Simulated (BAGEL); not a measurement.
# C2H5AlF (SMILES [CH2][Al]([CH3])[F]) at ROHF/def2-SVP (density fitting with qzvpp-jkfit)

Aim: the energy change on altering one bond length of C2H5AlF at ROHF/def2-SVP (density fitting with qzvpp-jkfit), from 2 runs. 

Program for the calculation: BAGEL 1.2.2.

2 further runs of the same task are left out: 2 set aside as unsound or not needed.

### Step 1. The system as given

The species is C2H5AlF (9 atoms), meant as a doublet with charge 0. As SMILES, `[CH2][Al]([CH3])[F]`. The shape is that of a PBE0-D4/def2-TZVP optimisation. This is one conformer, not always the lowest.

Bond lengths: C1–Al2 1.918 Å, Al2–C3 1.939 Å, Al2–F4 1.657 Å, C1–H5 1.088 Å, C1–H6 1.089 Å, C3–H7 1.094 Å, C3–H8 1.094 Å, C3–H9 1.093 Å. Some angles: C1–Al2–C3 125.9°, C1–Al2–F4 116.2°, C3–Al2–F4 117.9°, Al2–C1–H5 124.0°, Al2–C1–H6 123.9°, Al2–C3–H7 111.0°, Al2–C3–H8 110.9°, Al2–C3–H9 112.4°, H5–C1–H6 112.2°, H7–C3–H8 106.5°.

### Step 2. A single-point energy at ROHF/def2-SVP (density fitting with qzvpp-jkfit)

Input file calc.json:

```json
{ "bagel" : [

{
  "title" : "molecule",
  "basis" : "svp",
  "df_basis" : "qzvpp-jkfit",
  "angstrom" : "true",
  "geometry" : [
    { "atom" : "C", "xyz" : [   -0.686400,    1.587500,   -0.820000 ] },
    { "atom" : "Al", "xyz" : [   -0.112800,   -0.228700,   -0.596500 ] },
    { "atom" : "C", "xyz" : [    0.607100,   -1.002300,    1.029300 ] },
    { "atom" : "F", "xyz" : [   -0.253200,   -1.209400,   -1.924700 ] },
    { "atom" : "H", "xyz" : [   -1.086800,    1.989200,   -1.748800 ] },
    { "atom" : "H", "xyz" : [   -0.649000,    2.336800,   -0.031000 ] },
    { "atom" : "H", "xyz" : [   -0.009300,   -1.839800,    1.370600 ] },
    { "atom" : "H", "xyz" : [    1.611200,   -1.403400,    0.860100 ] },
    { "atom" : "H", "xyz" : [    0.667900,   -0.276300,    1.843700 ] }
  ]
},
{ "title" : "rohf", "nopen" : 1 },
{ "title" : "print", "file" : "orbitals.molden", "orbitals" : "true" }

]}
```

Started as:

```console
$ BAGEL_NUM_THREADS=1 BAGEL calc.json > calc.out
```

Output:

```text
* using 1 threads per process

  ===============================================================
  ===============================================================

  *** Geometry ***

  { "atom" : "C", "xyz" : [     -1.297108,      2.999940,     -1.549575 ] },
  { "atom" : "Al", "xyz" : [     -0.213161,     -0.432180,     -1.127222 ] },
  { "atom" : "C", "xyz" : [      1.147253,     -1.894072,      1.945095 ] },
  { "atom" : "F", "xyz" : [     -0.478479,     -2.285435,     -3.637156 ] },
  { "atom" : "H", "xyz" : [     -2.053754,      3.759043,     -3.304753 ] },
  { "atom" : "H", "xyz" : [     -1.226432,      4.415912,     -0.058582 ] },
  { "atom" : "H", "xyz" : [     -0.017574,     -3.476718,      2.590059 ] },
  { "atom" : "H", "xyz" : [      3.044727,     -2.652042,      1.625353 ] },
  { "atom" : "H", "xyz" : [      1.262148,     -0.522131,      3.484088 ] },

  Number of auxiliary basis functions:      445

  Since a DF basis is specified, we compute 2- and 3-index integrals:
    o Being stored without compression. Storage requirement is 0.026 GB

  Number of basis functions:       85
  Number of electrons      :       39

    * METHOD: MOLECULE                             0.19

  *** Open-shell HF ***

  === Nuclear Repulsion ===
   144.7222073237

      * DIIS with orbital gradients will be used.

  === ROHF iteration (svp) ===
      0       -419.62579291          0.03742093           0.10
      1       -419.77764956          0.02103758           0.10
      2       -419.81611145          0.01215982           0.10
      3       -419.83622505          0.00093676           0.10
      4       -419.83636569          0.00035416           0.10
      5       -419.83638486          0.00003645           0.10
      6       -419.83638545          0.00001133           0.10
      7       -419.83638550          0.00000558           0.10
      8       -419.83638550          0.00000151           0.10
      9       -419.83638551          0.00000071           0.10
     10       -419.83638551          0.00000027           0.10
     11       -419.83638551          0.00000006           0.10
     12       -419.83638551          0.00000003           0.10
     13       -419.83638551          0.00000001           0.10
    * SCF iteration converged.

    * S^2 (ROHF) is 0.7500

    * Permanent dipole moment:
           (   -0.051574,    -0.512658,    -0.624529) a.u.

    * METHOD: ROHF                                 1.56

    * METHOD: PRINT                                0.02

  ===============================================================
```

Run time: 1.9 s. Hardware: 1 thread of Arm Neoverse V1, shared host; peak memory 0.11 GiB.

### Step 3. The distorted shape, same level

Input file job.json:

```json
{ "bagel": [

{
  "title": "molecule",
  "basis": "svp",
  "df_basis": "qzvpp-jkfit",
  "angstrom": true,
  "geometry": [
    { "atom": "C", "xyz": [   -0.665343,    1.734585,   -0.620796 ] },
    { "atom": "Al", "xyz": [   -0.091743,   -0.081615,   -0.397296 ] },
    { "atom": "C", "xyz": [    0.628157,   -0.855215,    1.228504 ] },
    { "atom": "F", "xyz": [   -0.253200,   -1.209400,   -1.924700 ] },
    { "atom": "H", "xyz": [   -1.065743,    2.136285,   -1.549596 ] },
    { "atom": "H", "xyz": [   -0.627943,    2.483885,    0.168204 ] },
    { "atom": "H", "xyz": [    0.011757,   -1.692715,    1.569804 ] },
    { "atom": "H", "xyz": [    1.632257,   -1.256315,    1.059304 ] },
    { "atom": "H", "xyz": [    0.688957,   -0.129215,    2.042904 ] }
  ]
},
{
  "title": "rohf",
  "nopen": 1
},
{
  "title": "print",
  "file": "orbitals.molden",
  "orbitals": true
}

]}
```

Started as:

```console
$ BAGEL_NUM_THREADS=1 BAGEL job.json > job.out
```

Output:

```text
* using 1 threads per process

  ===============================================================
  ===============================================================

  *** Geometry ***

  { "atom" : "C", "xyz" : [     -1.257316,      3.277891,     -1.173134 ] },
  { "atom" : "Al", "xyz" : [     -0.173369,     -0.154230,     -0.750781 ] },
  { "atom" : "C", "xyz" : [      1.187045,     -1.616122,      2.321536 ] },
  { "atom" : "F", "xyz" : [     -0.478479,     -2.285435,     -3.637156 ] },
  { "atom" : "H", "xyz" : [     -2.013962,      4.036994,     -2.928312 ] },
  { "atom" : "H", "xyz" : [     -1.186640,      4.693862,      0.317859 ] },
  { "atom" : "H", "xyz" : [      0.022218,     -3.198768,      2.966500 ] },
  { "atom" : "H", "xyz" : [      3.084519,     -2.374091,      2.001794 ] },
  { "atom" : "H", "xyz" : [      1.301940,     -0.244181,      3.860529 ] },

  Number of auxiliary basis functions:      445

  Since a DF basis is specified, we compute 2- and 3-index integrals:
    o Being stored without compression. Storage requirement is 0.026 GB

  Number of basis functions:       85
  Number of electrons      :       39

    * METHOD: MOLECULE                             0.20

  *** Open-shell HF ***

  === Nuclear Repulsion ===
   138.3283543941

      * DIIS with orbital gradients will be used.

  === ROHF iteration (svp) ===
      0       -419.58653353          0.03785022           0.10
      1       -419.73832215          0.02304856           0.10
      2       -419.78332955          0.01430013           0.10
      3       -419.81293059          0.00100744           0.10
      4       -419.81310962          0.00040023           0.11
      5       -419.81313654          0.00005368           0.11
      6       -419.81313788          0.00001852           0.11
      7       -419.81313806          0.00000888           0.12
      8       -419.81313808          0.00000201           0.11
      9       -419.81313809          0.00000079           0.11
     10       -419.81313810          0.00000036           0.11
     11       -419.81313810          0.00000012           0.11
     12       -419.81313810          0.00000005           0.11
     13       -419.81313810          0.00000001           0.11
     14       -419.81313810          0.00000000           0.11
    * SCF iteration converged.

    * S^2 (ROHF) is 0.7500

    * Permanent dipole moment:
           (   -0.093632,    -0.796539,    -1.013476) a.u.

    * METHOD: ROHF                                 1.78

    * METHOD: PRINT                                0.02

  ===============================================================
```

Run time: 2.1 s. Hardware: 1 thread of Arm Neoverse V1, shared host; peak memory 0.11 GiB.

### Step 4. Results

At ROHF/def2-SVP (density fitting with qzvpp-jkfit):

| quantity | value |
| --- | --- |
| first shape: total energy | -419.83639 Eh |
| first shape: dipole moment | 2.06 D |
| first shape: ⟨S²⟩ | 0.750 |
| distorted shape: total energy | -419.81314 Eh |
| distorted shape: dipole moment | 3.29 D |
| distorted shape: ⟨S²⟩ | 0.750 |
| energy change with the Al2–F4 bond stretched from 1.657 to 1.906 Å | 0.633 eV |

In words: With the Al2–F4 bond stretched from 1.657 to 1.906 Å the energy rises by 0.63 eV (14.6 kcal/mol). The first shape isn't relaxed at this level, so the change isn't measured from a minimum.
